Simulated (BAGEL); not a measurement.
# CH3F3Si (SiMeF3) at HF/cc-pVDZ (density fitting with qzvpp-jkfit)

Aim: the vertical singlet–triplet gap of CH3F3Si (SiMeF3) at HF/cc-pVDZ (density fitting with qzvpp-jkfit), from 2 runs. 

The results are computed with BAGEL 1.2.2.

4 further runs of the same task are left out: 2 that didn't finish, 2 set aside as unsound or not needed.

## Step 1: The molecule

The species is CH3F3Si (8 atoms), meant as a singlet with charge 0. As SMILES, `C[Si](F)(F)F`. The shape is that of a GFN2-xTB optimisation.

Bond lengths: Si1–C2 1.870 Å, Si1–F6 1.587 Å, Si1–F7 1.587 Å, Si1–F8 1.587 Å, C2–H3 1.086 Å, C2–H4 1.087 Å, C2–H5 1.087 Å. Some angles: C2–Si1–F6 114.4°, C2–Si1–F7 114.2°, C2–Si1–F8 114.4°, F6–Si1–F7 104.3°, F6–Si1–F8 104.0°, F7–Si1–F8 104.3°, Si1–C2–H3 111.3°, Si1–C2–H4 111.3°, Si1–C2–H5 111.3°, H3–C2–H4 107.6°.

## Step 2: The energy at HF/cc-pVDZ (density fitting with qzvpp-jkfit)

job.json reads:

```json
{ "bagel": [

{
  "title": "molecule",
  "basis": "cc-pvdz.json",
  "df_basis": "qzvpp-jkfit",
  "angstrom": true,
  "geometry": [
    { "atom": "Si", "xyz": [   -0.001490,    0.002900,   -0.837970 ] },
    { "atom": "C", "xyz": [    0.001870,   -0.002810,    1.032360 ] },
    { "atom": "H", "xyz": [   -1.008150,    0.052670,    1.428860 ] },
    { "atom": "H", "xyz": [    0.557480,    0.842940,    1.428490 ] },
    { "atom": "H", "xyz": [    0.458820,   -0.908230,    1.423800 ] },
    { "atom": "F", "xyz": [    1.442290,   -0.020010,   -1.496840 ] },
    { "atom": "F", "xyz": [   -0.707120,    1.269360,   -1.483570 ] },
    { "atom": "F", "xyz": [   -0.743700,   -1.236820,   -1.495130 ] }
  ]
},
{ "title": "hf" },
{ "title": "print", "file": "orbitals.molden", "orbitals": true }

]}
```

The basis set cc-pVDZ is read from a file made from the Basis Set Exchange's data (not shown).

On the command line:

```
$ BAGEL_NUM_THREADS=1 BAGEL job.json > job.out
```

The log of the run:

```text
* using 1 threads per process

  ===============================================================
  ===============================================================

  *** Geometry ***

  { "atom" : "Si", "xyz" : [     -0.002816,      0.005480,     -1.583534 ] },
  { "atom" : "C", "xyz" : [      0.003534,     -0.005310,      1.950878 ] },
  { "atom" : "H", "xyz" : [     -1.905127,      0.099532,      2.700154 ] },
  { "atom" : "H", "xyz" : [      1.053485,      1.592926,      2.699455 ] },
  { "atom" : "H", "xyz" : [      0.867044,     -1.716306,      2.690592 ] },
  { "atom" : "F", "xyz" : [      2.725533,     -0.037813,     -2.828618 ] },
  { "atom" : "F", "xyz" : [     -1.336263,      2.398743,     -2.803541 ] },
  { "atom" : "F", "xyz" : [     -1.405389,     -2.337251,     -2.825386 ] },

  Number of auxiliary basis functions:      488

  Since a DF basis is specified, we compute 2- and 3-index integrals:
    o Being stored without compression. Storage requirement is 0.031 GB

  Number of basis functions:       89
  Number of electrons      :       50

    * METHOD: MOLECULE                             0.21

  *** RHF ***

  === Nuclear Repulsion ===
   261.9277949919

      * DIIS with orbital gradients will be used.

  === RHF iteration (cc-pvdz.json) ===
      0       -626.77988729          0.01622711           0.07
      1       -626.98303147          0.00969340           0.08
      2       -627.07131889          0.00121001           0.08
      3       -627.07253267          0.00041765           0.05
      4       -627.07264592          0.00005439           0.05
      5       -627.07264929          0.00001269           0.05
      6       -627.07264950          0.00000360           0.06
      7       -627.07264951          0.00000063           0.05
      8       -627.07264951          0.00000022           0.05
      9       -627.07264951          0.00000006           0.06
     10       -627.07264951          0.00000002           0.05
     11       -627.07264951          0.00000000           0.05
    * SCF iteration converged.

    * Permanent dipole moment:
           (   -0.002416,     0.001222,    -1.327937) a.u.

    * METHOD: HF                                   0.86

    * METHOD: PRINT                                0.01

  ===============================================================
```

Run time: 1.4 s. Hardware: 1 thread of Intel Xeon 6975P-C (Granite Rapids), shared host; peak memory 0.12 GiB.

## Step 3: The triplet

input.json reads:

```json
{ "bagel": [

{
  "title": "molecule",
  "basis": "cc-pvdz.json",
  "df_basis": "qzvpp-jkfit",
  "angstrom": true,
  "geometry": [
    { "atom": "Si", "xyz": [   -0.001490,    0.002900,   -0.837970 ] },
    { "atom": "C", "xyz": [    0.001870,   -0.002810,    1.032360 ] },
    { "atom": "H", "xyz": [   -1.008150,    0.052670,    1.428860 ] },
    { "atom": "H", "xyz": [    0.557480,    0.842940,    1.428490 ] },
    { "atom": "H", "xyz": [    0.458820,   -0.908230,    1.423800 ] },
    { "atom": "F", "xyz": [    1.442290,   -0.020010,   -1.496840 ] },
    { "atom": "F", "xyz": [   -0.707120,    1.269360,   -1.483570 ] },
    { "atom": "F", "xyz": [   -0.743700,   -1.236820,   -1.495130 ] }
  ]
},
{
  "title": "uhf",
  "nopen": 2
},
{
  "title": "print",
  "file": "orbitals.molden",
  "orbitals": true
}

]}
```

The basis set cc-pVDZ is read from a file made from the Basis Set Exchange's data (not shown).

On the command line:

```
$ BAGEL_NUM_THREADS=1 BAGEL input.json > input.out
```

The log of the run:

```text
* using 1 threads per process

  ===============================================================
  ===============================================================

  *** Geometry ***

  { "atom" : "Si", "xyz" : [     -0.002816,      0.005480,     -1.583534 ] },
  { "atom" : "C", "xyz" : [      0.003534,     -0.005310,      1.950878 ] },
  { "atom" : "H", "xyz" : [     -1.905127,      0.099532,      2.700154 ] },
  { "atom" : "H", "xyz" : [      1.053485,      1.592926,      2.699455 ] },
  { "atom" : "H", "xyz" : [      0.867044,     -1.716306,      2.690592 ] },
  { "atom" : "F", "xyz" : [      2.725533,     -0.037813,     -2.828618 ] },
  { "atom" : "F", "xyz" : [     -1.336263,      2.398743,     -2.803541 ] },
  { "atom" : "F", "xyz" : [     -1.405389,     -2.337251,     -2.825386 ] },

  Number of auxiliary basis functions:      488

  Since a DF basis is specified, we compute 2- and 3-index integrals:
    o Being stored without compression. Storage requirement is 0.031 GB

  Number of basis functions:       89
  Number of electrons      :       50

    * METHOD: MOLECULE                             0.25

  *** Open-shell HF ***

  === Nuclear Repulsion ===
   261.9277949919

      * DIIS with orbital gradients will be used.

  === UHF iteration (cc-pvdz.json) ===
      0       -626.36075216          0.03140316           0.12
      1       -626.56357949          0.02222670           0.12
      2       -626.63854925          0.01345465           0.12
      3       -626.68751014          0.00138082           0.12
      4       -626.68915013          0.00053680           0.13
      5       -626.68949834          0.00023403           0.14
      6       -626.68968781          0.00019431           0.12
      7       -626.68974873          0.00016202           0.11
      8       -626.68982268          0.00010523           0.11
      9       -626.68987052          0.00003301           0.11
     10       -626.68987420          0.00001184           0.11
     11       -626.68987465          0.00000632           0.11
     12       -626.68987478          0.00000464           0.11
     13       -626.68987489          0.00000437           0.13
     14       -626.68987497          0.00000428           0.12
     15       -626.68987507          0.00000424           0.11
     16       -626.68987520          0.00000419           0.12
     17       -626.68987568          0.00000412           0.12
     18       -626.68987592          0.00000403           0.12
     19       -626.68987671          0.00000389           0.12
     20       -626.68987833          0.00000366           0.11
     21       -626.68987864          0.00000296           0.12
     22       -626.68988064          0.00000484           0.12
     23       -626.68988062          0.00000552           0.12
     24       -626.68988019          0.00000228           0.12
     25       -626.68988065          0.00000197           0.12
     26       -626.68988134          0.00000399           0.11
     27       -626.68988123          0.00000141           0.12
     28       -626.68988140          0.00000121           0.11
     29       -626.68988142          0.00000082           0.12
     30       -626.68988145          0.00000073           0.12
     31       -626.68988145          0.00000067           0.14
     32       -626.68988145          0.00000062           0.14
     33       -626.68988145          0.00000059           0.13
     34       -626.68988147          0.00000052           0.15
     35       -626.68988149          0.00000048           0.13
     36       -626.68988151          0.00000041           0.12
     37       -626.68988152          0.00000037           0.13
     38       -626.68988153          0.00000033           0.12
     39       -626.68988153          0.00000032           0.12
     40       -626.68988153          0.00000031           0.12
     41       -626.68988153          0.00000030           0.12
     42       -626.68988153          0.00000029           0.12
     43       -626.68988154          0.00000027           0.12
     44       -626.68988154          0.00000023           0.12
     45       -626.68988154          0.00000022           0.12
     46       -626.68988154          0.00000019           0.12
     47       -626.68988154          0.00000018           0.12
     48       -626.68988154          0.00000017           0.12
     49       -626.68988154          0.00000017           0.12
     50       -626.68988154          0.00000017           0.12
     51       -626.68988154          0.00000017           0.12
     52       -626.68988154          0.00000017           0.14
     53       -626.68988155          0.00000014           0.15
     54       -626.68988155          0.00000010           0.15
     55       -626.68988155          0.00000008           0.15
     56       -626.68988155          0.00000005           0.14
     57       -626.68988155          0.00000003           0.14
     58       -626.68988155          0.00000002           0.12
     59       -626.68988155          0.00000001           0.12
     60       -626.68988155          0.00000001           0.13
    * SCF iteration converged.

    * S^2 (UHF) is 2.0079

    * Permanent dipole moment:
           (    0.049976,     0.003811,    -1.072509) a.u.

    * METHOD: UHF                                  7.62

    * METHOD: PRINT                                0.01

  ===============================================================
```

Wall time 8.4 s (1 thread of Intel Xeon 6975P-C (Granite Rapids), shared host); peak memory 0.12 GiB.

## Step 4: Summary of results

Level: HF/cc-pVDZ (density fitting with qzvpp-jkfit).

```
                                        quantity          value
                           singlet: total energy  -627.07265 Eh
                          singlet: dipole moment         3.38 D
                            singlet: HOMO energy      -14.37 eV
                            singlet: LUMO energy        4.33 eV
                          singlet: HOMO–LUMO gap       18.70 eV
                           triplet: total energy  -626.68988 Eh
                          triplet: dipole moment         2.73 D
                                   triplet: ⟨S²⟩          2.008
vertical energy of the triplet above the singlet      10.416 eV
```

At this shape the triplet lies 10.42 eV (240 kcal/mol) above the singlet.
